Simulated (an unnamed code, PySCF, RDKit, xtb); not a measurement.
**C3H5BrF+: from the formula to a structure**

Task: start from the formula C3H5BrF+ (charge +1), draw up candidate structures, narrow them down in stages, and characterise the one that lies lowest at 298.15 K.

Plan: many cheap relaxations first (GFN2-xTB), then density-functional screening, relaxation at r2SCAN-D4/def2-SVP, vibrations and a final energy. The numbers are computed, not measured.

7 further runs of the same task are left out: 7 set aside as unsound or not needed.

## (1) Possible bonding patterns

All bonding patterns within simple valence rules are listed by program: one Lewis structure each, at most two rings and one unusual centre or charged pair. O–O, O–halogen and N–halogen bonds and N–N–N chains are not drawn. That gives 13 candidates.

```tsv
label	SMILES	spin
c089	C[C+](Br)CF	singlet
c205	[CH2+][C@](C)(F)Br	singlet
c233	C[CH+][C@H](F)Br	singlet
c412	C[C+](F)CBr	singlet
c502	F[CH+]CCBr	singlet
c508	CC[C+](F)Br	singlet
c560	FCC[CH+]Br	singlet
c659	[CH2+][C@H](F)CBr	singlet
c683	[CH2+]C[C@H](F)Br	singlet
c788	[CH2+][C@H](Br)CF	singlet
c825	FC[CH+]CBr	singlet
c859	C[C@H](F)[CH+]Br	singlet
c907	C[C@H](Br)[CH+]F	singlet
```

Candidates are built by distance geometry, with a force field where one applies, in up to four conformers (letters a to d). 9 starts with atoms placed at random are added, to find patterns that the rules miss.

**Question.** With final energies at CCSD(T)/def2-SVP + MP2/def2-TZVPP - MP2/def2-SVP, which structure will this search put lowest in free energy, and by what margin?

| quantity | value |
| --- | --- |
| lowest structure found | C[C+](F)CBr, singlet, C1 |
| next finalist | CC[C+](F)Br, singlet, 4.4 kcal/mol higher in G |
| share at equilibrium, among the finalists | 99.9 % |
| harmonic wavenumbers, lowest and highest (r2SCAN-D4/def2-SVP) | 134 and 3228 cm⁻¹ |
| rotational constants, same geometry | 0.2051, 0.06244, 0.05819 cm⁻¹ |
| HOMO energy (PBE0/def2-TZVPD) | -13.93 eV |
| LUMO energy (PBE0/def2-TZVPD) | -8.64 eV |
| HOMO–LUMO gap (PBE0/def2-TZVPD) | 5.28 eV |
| lowest excitation (TD-B3LYP/def2-SVPD) | 3.53 eV (f = 0.000) |
| strongest of the states computed, same level | 7.29 eV (f = 0.300) |
| lowest triplet excitation, same level, Tamm-Dancoff | 3.13 eV |
| vertical ionisation energy | 16.28 eV |
| vertical recombination energy (electron added) | 6.65 eV |
| vertical triplet less singlet | +3.57 eV |

`C[C+](F)CBr` comes out lowest. The margin of 4.4 kcal/mol over the next finalist is beyond the usual error of the last level; it says nothing of structures that weren't ranked. GFN2-xTB, r2SCAN-D4/def2-SVP, r2SCAN-D4/def2-SVP, relaxed, HF/def2-SVP and MP2/def2-SVP already put its bonding pattern lowest among the structures in one piece; HF/STO-3G favours the singlet CC[C+](F)Br. 2 minima inside the window were never screened. Lowest found is not proven lowest: the search is finite, and each finalist counts with one conformer. Patterns outside the rules of the enumeration were met only by chance.
